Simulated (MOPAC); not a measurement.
# A workflow on CH4GaO (SMILES [CH3][Ga][OH])

Aim: a geometry optimisation (doublet CH4GaO, PM6-DH2), then a geometry optimisation (doublet CH4GaO, PM6-DH2), then a calculation of the kind “saddle” (doublet CH4GaO, PM6-DH2), then a transition-state search (doublet CH4GaO, PM6-DH2), then the harmonic vibrations (doublet CH4GaO, PM6-DH2), then the intrinsic reaction coordinate (doublet CH4GaO, PM6-DH2) of CH4GaO. 

The calculation is run with MOPAC 23.2.5.

6 further runs of the same task are left out: 3 that didn't finish, 3 set aside as unsound or not needed.

**1. The structure to begin with**

CH4GaO: 7 atoms, total charge 0, spin state doublet. SMILES: `[CH3][Ga][OH]`. Geometry: a GFN2-xTB relaxation, a rough one for these elements and not checked as a minimum. This is one conformer, not always the lowest. The run starts from this shape.

Bond lengths: C1–Ga2 2.238 Å, Ga2–O3 1.732 Å, C1–H4 1.085 Å, C1–H5 1.084 Å, C1–H6 1.084 Å, O3–H7 0.952 Å. Angles: C1–Ga2–O3 110.8°, Ga2–C1–H4 107.2°, Ga2–C1–H5 108.4°, Ga2–C1–H6 105.8°, Ga2–O3–H7 172.1°, H4–C1–H5 111.5°, H4–C1–H6 111.5°, H5–C1–H6 112.0°.

**2. A geometry optimisation at PM6-DH2 (run 1)**

Input file calc.mop:

```
PM6-DH2 DOUBLET GNORM=0.2 CYCLES=200 AUX(PRECISION=9) THREADS=1
CH4GaO

C     -1.003980 1     0.614110 1    -0.298310 1
Ga     1.033970 1    -0.169790 1    -0.790530 1
O      1.695440 1    -1.047520 1     0.547810 1
H     -1.714570 1    -0.173190 1    -0.527810 1
H     -1.184380 1     1.499850 1    -0.896260 1
H     -0.985580 1     0.836210 1     0.762080 1
H      2.159100 1    -1.559660 1     1.203010 1
```

Command:

```console
$ mopac calc.mop
```

calc.out, shortened:

```text
MOPAC v23.2.5
PM6-DH2 CALCULATION RESULTS
[...]
 *  GNORM      - EXIT WHEN GRADIENT NORM DROPS BELOW 0.200
[...]
           Empirical Formula: C H4 O Ga  =     7 atoms
      MOLECULAR POINT GROUP   :   C1
[...]
          *                 WARNING                   *
          *                                           *
[...]
          *              END OF WARNING               *
          *                                           *
[...]
 CYCLE:     1 TIME:   0.004 TIME LEFT:  2.00D  GRAD.:    67.009 HEAT: -21.19125
[...]
 CYCLE:    34 TIME:   0.000 TIME LEFT:  2.00D  GRAD.:     0.176 HEAT: -29.72105
[...]
     SCF FIELD WAS ACHIEVED
[...]
          FINAL HEAT OF FORMATION =        -29.72106 KCAL/MOL =    -124.35290 KJ/MOL
          COSMO AREA              =         97.59 SQUARE ANGSTROMS
          COSMO VOLUME            =         80.00 CUBIC ANGSTROMS
          GRADIENT NORM           =          0.17588          =       0.06647 PER ATOM
          IONIZATION POTENTIAL    =          8.932780 EV
          ALPHA SOMO LUMO (EV)    =         -8.933  0.379
          BETA  SOMO LUMO (EV)    =        -11.873 -1.268
          NO. OF ALPHA ELECTRONS  =          9
          NO. OF BETA  ELECTRONS  =          8
          MOLECULAR WEIGHT        =        101.7770         POINT GROUP:  C1
[...]
                             CARTESIAN COORDINATES
   1    C       -0.862344986     0.578852652    -0.364158921
   2   Ga        0.937338308    -0.147610183    -0.727020217
   3    O        1.638677672    -1.067314896     0.636349431
   4    H       -1.619233389    -0.195582187    -0.554342028
   5    H       -1.091924362     1.448580592    -0.990492767
   6    H       -0.920792642     0.876339242     0.694094061
   7    H        2.447516767    -1.510040037     0.738044411
           Empirical Formula: C H4 O Ga  =     7 atoms
      MOLECULAR POINT GROUP   :   C1
[...]
              NET ATOMIC CHARGES AND DIPOLE CONTRIBUTIONS
  ATOM NO.   TYPE          CHARGE      No. of ELECS.   s-Pop       p-Pop
    1          C          -0.568024        4.5680     1.10079     3.46723
    2         Ga           0.363890        2.6361     1.49989     1.13622
    3          O          -0.654950        6.6549     1.70683     4.94812
    4          H           0.174622        0.8254     0.82538
    5          H           0.170247        0.8298     0.82975
    6          H           0.178484        0.8215     0.82152
    7          H           0.335731        0.6643     0.66427
 DIPOLE           X         Y         Z       TOTAL
 POINT-CHG.    -0.258     0.857    -1.769     1.982
 HYBRID         0.105    -0.410     0.816     0.919
 SUM           -0.152     0.447    -0.953     1.063
[...]
                    (S**2)  =    0.762229
[...]
 * JOB ENDED NORMALLY *
[...]
```

It took 0.08 s on 1 thread of Intel Xeon 6975P-C (Granite Rapids), shared host.

Step by step:

```csv
step,energy from the first frame kept (eV),largest force (eV/Å)
0,0.0000,1.9623
2,-0.1179,1.3912
4,-0.2270,0.8404
6,-0.2708,0.4174
8,-0.3062,0.2874
10,-0.3337,0.3309
12,-0.3486,0.1520
14,-0.3566,0.1327
16,-0.3615,0.1255
18,-0.3646,0.0843
20,-0.3666,0.0993
22,-0.3690,0.0476
24,-0.3694,0.0209
26,-0.3696,0.0252
28,-0.3698,0.0166
30,-0.3699,0.0081
32,-0.3699,0.0074
33,-0.3699,0.0041
```

After the run. Bond lengths: C1–Ga2 1.974 Å, Ga2–O3 1.788 Å, C1–H4 1.099 Å, C1–H5 1.096 Å, C1–H6 1.101 Å, O3–H7 0.928 Å. Angles: C1–Ga2–O3 114.0°, Ga2–C1–H4 109.7°, Ga2–C1–H5 112.2°, Ga2–C1–H6 108.9°, Ga2–O3–H7 132.2°, H4–C1–H5 108.4°, H4–C1–H6 108.7°, H5–C1–H6 108.9°.

**3. Base: a structure relaxation at PM6-DH2 (run 2)**

Input file job.mop:

```
GNORM=0.2 UHF CYCLES=200 CHARGE=0 PM6-DH2 AUX(PRECISION=9) THREADS=1
job CH4GaO

C     -1.003980 +1     0.614110 +1    -0.298310 +1
Ga     1.033970 +1    -0.169790 +1    -0.790530 +1
O      1.695440 +1    -1.047520 +1     0.547810 +1
H     -1.714570 +1    -0.173190 +1    -0.527810 +1
H      1.585379 +1     0.368470 +1    -1.513375 +1
H     -0.985580 +1     0.836210 +1     0.762080 +1
H      2.159100 +1    -1.559660 +1     1.203010 +1
```

Command:

```console
$ mopac job.mop
```

job.out, shortened:

```text
MOPAC v23.2.5
PM6-DH2 CALCULATION RESULTS
[...]
 *  GNORM      - EXIT WHEN GRADIENT NORM DROPS BELOW 0.200
[...]
           Empirical Formula: C H4 O Ga  =     7 atoms
      MOLECULAR POINT GROUP   :   C1
[...]
          *                 WARNING                   *
          *                                           *
[...]
          *              END OF WARNING               *
          *                                           *
[...]
 CYCLE:     1 TIME:   0.004 TIME LEFT:  2.00D  GRAD.:   623.881 HEAT:  97.89501
[...]
 CYCLE:    51 TIME:   0.000 TIME LEFT:  2.00D  GRAD.:     0.187 HEAT: -16.86141
[...]
     SCF FIELD WAS ACHIEVED
[...]
          FINAL HEAT OF FORMATION =        -16.86141 KCAL/MOL =     -70.54815 KJ/MOL
          COSMO AREA              =         98.06 SQUARE ANGSTROMS
          COSMO VOLUME            =         80.20 CUBIC ANGSTROMS
          GRADIENT NORM           =          0.18693          =       0.07065 PER ATOM
          IONIZATION POTENTIAL    =         10.312299 EV
          ALPHA SOMO LUMO (EV)    =        -10.312  0.000
          BETA  SOMO LUMO (EV)    =        -11.438 -0.038
          NO. OF ALPHA ELECTRONS  =          9
          NO. OF BETA  ELECTRONS  =          8
          MOLECULAR WEIGHT        =        101.7770         POINT GROUP:  Cs
[...]
              NET ATOMIC CHARGES AND DIPOLE CONTRIBUTIONS
  ATOM NO.   TYPE          CHARGE      No. of ELECS.   s-Pop       p-Pop
    1          C          -0.370336        4.3703     1.17002     3.20032
    2         Ga           0.199153        2.8008     1.24394     1.55690
    3          O          -0.621765        6.6218     1.74889     4.87288
    4          H           0.159082        0.8409     0.84092
    5          H           0.151390        0.8486     0.84861
    6          H           0.158947        0.8411     0.84105
    7          H           0.323528        0.6765     0.67647
 DIPOLE           X         Y         Z       TOTAL
 POINT-CHG.    -1.621     1.363    -1.157     2.413
 HYBRID        -0.254    -0.464     0.939     1.078
 SUM           -1.875     0.898    -0.217     2.091
[...]
                    (S**2)  =    0.755488
[...]
 * JOB ENDED NORMALLY *
[...]
```

Run time: 0.14 s. Hardware: 1 thread of Intel Xeon 6975P-C (Granite Rapids), shared host.

Step by step:

```csv
step,energy from the first frame kept (eV),largest force (eV/Å)
0,0.0000,19.0645
3,-3.9864,6.5251
6,-4.6872,1.0044
9,-4.7333,0.2083
12,-4.7562,0.1701
15,-4.7748,0.3957
18,-4.8598,0.8844
21,-4.9412,0.2331
24,-4.9605,0.1666
27,-4.9700,0.0572
30,-4.9732,0.0802
33,-4.9746,0.0184
36,-4.9747,0.0062
39,-4.9748,0.0181
42,-4.9757,0.0353
45,-4.9759,0.0135
48,-4.9762,0.0117
50,-4.9763,0.0050
```

After the run. Bond lengths: C1–Ga2 1.902 Å, Ga2–O3 1.809 Å, C1–H4 1.076 Å, Ga2–H5 1.474 Å, C1–H6 1.075 Å, O3–H7 0.950 Å. Angles: C1–Ga2–O3 113.1°, C1–Ga2–H5 136.4°, O3–Ga2–H5 110.5°, Ga2–C1–H4 122.0°, Ga2–C1–H6 122.1°, Ga2–O3–H7 122.4°, H4–C1–H6 116.0°.

**4. A calculation of the kind “saddle” at PM6-DH2 (run 3)**

Input file mol.mop:

```
PM6-DH2 CHARGE=0 BAR=0.03 UHF XYZ SADDLE DOUBLET AUX(PRECISION=6) THREADS=1
CH4GaO charge 0
[CH3][Ga][OH]
C     -0.862345     0.578853    -0.364159
Ga     0.937338    -0.147610    -0.727020
O      1.638678    -1.067315     0.636349
H     -1.619233    -0.195582    -0.554342
H     -1.091924     1.448581    -0.990493
H     -0.920793     0.876339     0.694094
H      2.447517    -1.510040     0.738044

C     -0.823084     0.343976    -0.175967
Ga     0.954472    -0.056831    -0.722318
O      1.832019    -1.123902     0.444960
H     -1.663668    -0.245993    -0.495596
H      1.820142     0.279196    -1.867228
H     -1.049784     1.179086     0.462623
H      1.430274    -1.443196     1.244159
```

Command:

```console
$ mopac mol.mop
```

mol.out, shortened:

```text
MOPAC v23.2.5
PM6-DH2 CALCULATION RESULTS
[...]
           Empirical Formula: C H4 O Ga  =     7 atoms
      MOLECULAR POINT GROUP   :   C1
[...]
 GRADIENT NORM       0.166760
[...]
 GRADIENT NORM       9.249179
[...]
 GRADIENT NORM      36.279282
[...]
     SCF FIELD WAS ACHIEVED
[...]
          FINAL HEAT OF FORMATION =         40.53801 KCAL/MOL =     169.61103 KJ/MOL
          COSMO AREA              =         97.18 SQUARE ANGSTROMS
          COSMO VOLUME            =         79.38 CUBIC ANGSTROMS
          GRADIENT NORM           =          7.23194          =       2.73342 PER ATOM
          IONIZATION POTENTIAL    =          8.921159 EV
          ALPHA SOMO LUMO (EV)    =         -8.921 -0.655
          BETA  SOMO LUMO (EV)    =        -10.019 -0.896
          NO. OF ALPHA ELECTRONS  =          9
          NO. OF BETA  ELECTRONS  =          8
          MOLECULAR WEIGHT        =        101.7770         POINT GROUP:  C1
[...]
                             CARTESIAN COORDINATES
   1    C       -0.589675273     0.407623418    -0.438924010
   2   Ga        1.058462727    -0.490812333    -0.510032265
   3    O        2.109870327    -1.228269969     0.754369264
   4    H       -1.460606950     0.071463258    -0.963987179
   5    H        0.674802656     0.669393370    -1.589696821
   6    H       -0.717640852     1.288224337     0.165489954
   7    H        1.656629967    -1.588227094     1.536476113
           Empirical Formula: C H4 O Ga  =     7 atoms
      MOLECULAR POINT GROUP   :   C1
[...]
              NET ATOMIC CHARGES AND DIPOLE CONTRIBUTIONS
  ATOM NO.   TYPE          CHARGE      No. of ELECS.   s-Pop       p-Pop
    1          C          -0.497004        4.4970     1.18496     3.31204
    2         Ga           0.143421        2.8566     1.26493     1.59165
    3          O          -0.530182        6.5302     1.78472     4.74546
    4          H           0.161606        0.8384     0.83839
    5          H           0.240998        0.7590     0.75900
    6          H           0.164479        0.8355     0.83552
    7          H           0.316682        0.6833     0.68332
 DIPOLE           X         Y         Z       TOTAL
 POINT-CHG.    -1.636     1.249    -1.345     2.459
 HYBRID        -0.501    -0.312     0.852     1.036
 SUM           -2.136     0.936    -0.493     2.384
[...]
                    (S**2)  =    0.820781
[...]
 * JOB ENDED NORMALLY *
[...]
```

It took 0.66 s on 1 thread of Intel Xeon 6975P-C (Granite Rapids), shared host.

**5. Base: a saddle-point search at PM6-DH2 (run 4)**

Input file input.mop:

```
PM6-DH2 DOUBLET CYCLES=150 UHF TS GNORM=0.1 THREADS=1 AUX(PRECISION=6)
CH4GaO ts

C     -0.589675 +1     0.407623 +1    -0.438924 +1
Ga     1.058463 +1    -0.490812 +1    -0.510032 +1
O      2.109870 +1    -1.228270 +1     0.754369 +1
H     -1.460607 +1     0.071463 +1    -0.963987 +1
H      0.674803 +1     0.669393 +1    -1.589697 +1
H     -0.717641 +1     1.288224 +1     0.165490 +1
H      1.656630 +1    -1.588227 +1     1.536476 +1
```

Command:

```console
$ mopac input.mop
```

input.out:

```text
MOPAC v23.2.5
PM6-DH2 CALCULATION RESULTS

 *  PM6-DH2    - CORRECT DISPERSION AND HYDROGEN BOND TERMS USING PM6-DH2
 *  DOUBLET    - SPIN STATE DEFINED AS A DOUBLET
 *  UHF        - UNRESTRICTED HARTREE-FOCK CALCULATION
 *  TS         - USE EF ROUTINE FOR TS SEARCH
 *  THREADS=1  - MULTI-THREADING NOT USED
 *  CYCLES=    - DO A MAXIMUM OF 150 STEPS
 *  GNORM      - EXIT WHEN GRADIENT NORM DROPS BELOW 0.100
 *  AUX        - OUTPUT AUXILIARY INFORMATION
PM6-DH2 DOUBLET CYCLES=150 UHF TS GNORM=0.1 THREADS=1 AUX(PRECISION=6)
 CH4GaO ts

   ATOM   CHEMICAL          X               Y               Z
  NUMBER   SYMBOL      (ANGSTROMS)     (ANGSTROMS)     (ANGSTROMS)

     1       C         -0.58967500  *   0.40762300  *  -0.43892400  *
     2      Ga          1.05846300  *  -0.49081200  *  -0.51003200  *
     3       O          2.10987000  *  -1.22827000  *   0.75436900  *
     4       H         -1.46060700  *   0.07146300  *  -0.96398700  *
     5       H          0.67480300  *   0.66939300  *  -1.58969700  *
     6       H         -0.71764100  *   1.28822400  *   0.16549000  *
     7       H          1.65663000  *  -1.58822700  *   1.53647600  *

          CARTESIAN COORDINATES

    NO.       ATOM           X           Y           Z

     1         C         -0.5897      0.4076     -0.4389
     2        Ga          1.0585     -0.4908     -0.5100
     3         O          2.1099     -1.2283      0.7544
     4         H         -1.4606      0.0715     -0.9640
     5         H          0.6748      0.6694     -1.5897
     6         H         -0.7176      1.2882      0.1655
     7         H          1.6566     -1.5882      1.5365

           Empirical Formula: C H4 O Ga  =     7 atoms

      MOLECULAR POINT GROUP   :   C1

 DOUBLET STATE CALCULATION

          UHF CALCULATION, NO. OF ALPHA ELECTRONS =    9
                           NO. OF BETA  ELECTRONS =    8

          Transition state refinement using EF

          *********************************************
          *                                           *
          *                 WARNING                   *
          *                                           *
          *********************************************

          Dispersion parameters missing for Gallium

          *********************************************
          *                                           *
          *              END OF WARNING               *
          *                                           *
          *********************************************

          HESSIAN CALCULATED NUMERICALLY

 CYCLE:     1 TIME:   0.023 TIME LEFT:  2.00D  GRAD.:    34.511 HEAT:  40.64274
 CYCLE:     2 TIME:   0.004 TIME LEFT:  2.00D  GRAD.:     6.450 HEAT:  41.20810
 CYCLE:     3 TIME:   0.004 TIME LEFT:  2.00D  GRAD.:     4.568 HEAT:  41.08494
 CYCLE:     4 TIME:   0.004 TIME LEFT:  2.00D  GRAD.:     7.677 HEAT:  40.97189
 CYCLE:     5 TIME:   0.004 TIME LEFT:  2.00D  GRAD.:     6.649 HEAT:  40.93039
 CYCLE:     6 TIME:   0.000 TIME LEFT:  2.00D  GRAD.:     3.123 HEAT:  40.89578
 CYCLE:     7 TIME:   0.004 TIME LEFT:  2.00D  GRAD.:     1.309 HEAT:  40.88903
 CYCLE:     8 TIME:   0.004 TIME LEFT:  2.00D  GRAD.:     0.870 HEAT:  40.88571
 CYCLE:     9 TIME:   0.000 TIME LEFT:  2.00D  GRAD.:     0.427 HEAT:  40.88440
 CYCLE:    10 TIME:   0.004 TIME LEFT:  2.00D  GRAD.:     0.624 HEAT:  40.88442
 CYCLE:    11 TIME:   0.000 TIME LEFT:  2.00D  GRAD.:     0.129 HEAT:  40.88427
 CYCLE:    12 TIME:   0.004 TIME LEFT:  2.00D  GRAD.:     0.132 HEAT:  40.88425
 CYCLE:    13 TIME:   0.004 TIME LEFT:  2.00D  GRAD.:     0.056 HEAT:  40.88425

     GRADIENT =  0.05644 IS LESS THAN CUTOFF =  0.10000

 -------------------------------------------------------------------------------
 PM6-DH2 DOUBLET CYCLES=150 UHF TS GNORM=0.1 THREADS=1 AUX(PRECISION=6)
 CH4GaO ts

     GEOMETRY OPTIMISED USING EIGENVECTOR FOLLOWING (TS).
     SCF FIELD WAS ACHIEVED

                              PM6-DH2 CALCULATION

          FINAL HEAT OF FORMATION =         40.88425 KCAL/MOL =     171.05969 KJ/MOL

          COSMO AREA              =         97.57 SQUARE ANGSTROMS
          COSMO VOLUME            =         79.38 CUBIC ANGSTROMS

          GRADIENT NORM           =          0.05644          =       0.02133 PER ATOM
          IONIZATION POTENTIAL    =          8.838963 EV
          ALPHA SOMO LUMO (EV)    =         -8.839 -0.952
          BETA  SOMO LUMO (EV)    =        -10.191 -1.035
          NO. OF ALPHA ELECTRONS  =          9
          NO. OF BETA  ELECTRONS  =          8
          MOLECULAR WEIGHT        =        101.7770         POINT GROUP:  C1

          MOLECULAR DIMENSIONS (Angstroms)

            Atom       Atom       Distance
            H     7    H     4     4.57396
            H     5    H     6     2.34849
            H     4    H     5     1.26542

          SCF CALCULATIONS        =         36

          WALL-CLOCK TIME         =      0.066 SECONDS
          COMPUTATION TIME        =      0.043 SECONDS

   ATOM   CHEMICAL          X               Y               Z
  NUMBER   SYMBOL      (ANGSTROMS)     (ANGSTROMS)     (ANGSTROMS)

     1       C         -0.57707114  *   0.42539601  *  -0.44474159  *
     2      Ga          1.00590879  *  -0.58029633  *  -0.52920585  *
     3       O          2.13378090  *  -1.10831614  *   0.77419490  *
     4       H         -1.38878036  *   0.31019681  *  -1.14510324  *
     5       H          0.78013024  *   0.75956435  *  -1.44377639  *
     6       H         -0.73401106  *   1.18003399  *   0.31339606  *
     7       H          1.79421410  *  -1.60389156  *   1.52434491  *

                             CARTESIAN COORDINATES

   1    C       -0.577071137     0.425396008    -0.444741588
   2   Ga        1.005908786    -0.580296328    -0.529205850
   3    O        2.133780897    -1.108316140     0.774194898
   4    H       -1.388780359     0.310196814    -1.145103239
   5    H        0.780130239     0.759564350    -1.443776387
   6    H       -0.734011058     1.180033992     0.313396057
   7    H        1.794214103    -1.603891562     1.524344906

           Empirical Formula: C H4 O Ga  =     7 atoms

      MOLECULAR POINT GROUP   :   C1

          ALPHA EIGENVALUES
 -28.66580 -24.41502 -18.65075 -16.11044 -14.70171 -13.28187 -11.93813 -10.60528
  -8.83896  -0.95242   1.22768   2.33015   3.79816   5.52108   5.78716   5.90585

           BETA EIGENVALUES
 -28.19896 -24.14228 -18.09581 -15.68925 -14.44211 -13.01945 -11.56204 -10.19106
  -1.03460   0.33618   1.43995   2.48513   4.13857   5.71918   5.92138   6.07458

              NET ATOMIC CHARGES AND DIPOLE CONTRIBUTIONS

  ATOM NO.   TYPE          CHARGE      No. of ELECS.   s-Pop       p-Pop
    1          C          -0.435335        4.4353     1.19313     3.24220
    2         Ga           0.142473        2.8575     1.29998     1.55755
    3          O          -0.565216        6.5652     1.76698     4.79824
    4          H           0.159447        0.8406     0.84055
    5          H           0.217725        0.7823     0.78227
    6          H           0.161992        0.8380     0.83801
    7          H           0.318914        0.6811     0.68109
 DIPOLE           X         Y         Z       TOTAL
 POINT-CHG.    -1.968     1.216    -1.342     2.674
 HYBRID        -0.383    -0.040     0.797     0.885
 SUM           -2.351     1.176    -0.545     2.685

          ATOMIC ORBITAL ELECTRON POPULATIONS

     Atom    s        px        py        pz
    1  C   1.19313   1.00352   1.16066   1.07802
    2 Ga   1.29998   0.60184   0.38257   0.57314
    3  O   1.76698   1.61999   1.72937   1.44888
    4  H   0.84055
    5  H   0.78227
    6  H   0.83801
    7  H   0.68109

                    (SZ)    =    0.500000
                    (S**2)  =    0.829811

          ATOMIC ORBITAL SPIN POPULATIONS

    Atom   Total    s     px     py     pz
         Atomic
    1  C  0.7327  0.044  0.317  0.147  0.225
    2 Ga  0.3714  0.248  0.003 -0.017  0.137
    3  O  0.1190  0.009  0.033  0.015  0.062
    4  H -0.0207 -0.021
    5  H -0.1992 -0.199
    6  H -0.0074 -0.007
    7  H  0.0041  0.004

 *                    *
 * JOB ENDED NORMALLY *
 *                    *

 TOTAL JOB TIME:             0.07 SECONDS

 == MOPAC DONE ==
```

Wall time 0.08 s (1 thread of Intel Xeon 6975P-C (Granite Rapids), shared host).

Step by step:

```
step  energy from the first frame kept (eV)  largest force (eV/Å)
   0                                 0.0000                0.9619
   1                                 0.0245                0.1617
   2                                 0.0192                0.1241
   3                                 0.0143                0.2282
   4                                 0.0125                0.1569
   5                                 0.0110                0.0785
   6                                 0.0107                0.0353
   7                                 0.0105                0.0275
   8                                 0.0105                0.0092
   9                                 0.0105                0.0164
  10                                 0.0105                0.0041
  11                                 0.0105                0.0034
  12                                 0.0105                0.0015
```

After the run. Bond lengths: C1–Ga2 1.877 Å, Ga2–O3 1.803 Å, C1–H4 1.078 Å, Ga2–H5 1.638 Å, C1–H6 1.081 Å, O3–H7 0.961 Å. Angles: C1–Ga2–O3 130.7°, C1–Ga2–H5 58.0°, O3–Ga2–H5 136.9°, Ga2–C1–H4 123.3°, Ga2–C1–H6 121.9°, Ga2–O3–H7 119.6°, H4–C1–H6 114.9°.

[end of part 1 of 2]
